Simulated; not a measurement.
Consider vertical spin-state energies of CH₃BN₂O, SMILES N#CB(N)O (the DFT code, driven from Python).

The script, `ch3bn2o_spin.py`:
```python
"""Gap between spin states of CH3BN2O at one geometry."""

import dft as az

BASIS = "def2-TZVP"
XC = "r2scan0"

geometry_ang = [
    ("N", [1.8508, -1.8786, 1.1353]),
    ("C", [0.9998, -1.1093, 0.708]),
    ("B", [-0.0885, -0.1406, 0.1451]),
    ("N", [0.4216, 1.2696, -0.2778]),
    ("O", [-1.45, -0.5713, 0.0546]),
    ("H", [-0.2241, 1.9456, 0.2856]),
    ("H", [0.084, 1.3693, -1.2679]),
    ("H", [-1.5015, -0.9419, -0.8387]),
]
mol = az.Crystal.molecule()
for symbol, xyz in geometry_ang:
    mol = mol.atom(symbol, xyz)

calculation = mol.calculation().basis(gaussian=BASIS).functional(XC)
found = {}
for unpaired in [0, 2]:
    summary = calculation.spin("collinear", total=unpaired).run(threads=1).report
    s = unpaired / 2
    found[unpaired] = summary["free_energy_ev"]
    print(f"2S+1 = {unpaired + 1}: E = {found[unpaired]:.5f} eV, <S^2> = {abs(summary['mean_field']['state']['spin_squared']):.3f} (pure state {s * (s + 1):.2f})")
lowest = min(found, key=found.get)
for unpaired, e in found.items():
    print(f"multiplicity {unpaired + 1}: {(e - found[lowest]):.3f} eV above the lowest")
```

Which spin state is lowest at this geometry, and how far above lie the others?

In order: multiplicity 1 (+0.00 eV) and multiplicity 3 (+4.03 eV), all at the one geometry.

The run itself:

```console
$ python ch3bn2o_spin.py
2S+1 = 1: E = -6787.39987 eV, <S^2> = 0.000 (pure state 0.00)
2S+1 = 3: E = -6783.36553 eV, <S^2> = 2.048 (pure state 2.00)
multiplicity 1: 0.000 eV above the lowest
multiplicity 3: 4.034 eV above the lowest
```

Reading the output:
- Total energies depend on the basis set; only differences at equal settings carry meaning.
- The geometry is a force-field or estimated start, not a minimum of this method, and the basis set is short of its limit. All parts are taken at fixed geometry, without zero-point energy.
- The whole script took 3 min on 1 thread of Arm Neoverse N1 (shared host), peak memory 0.62 GiB.
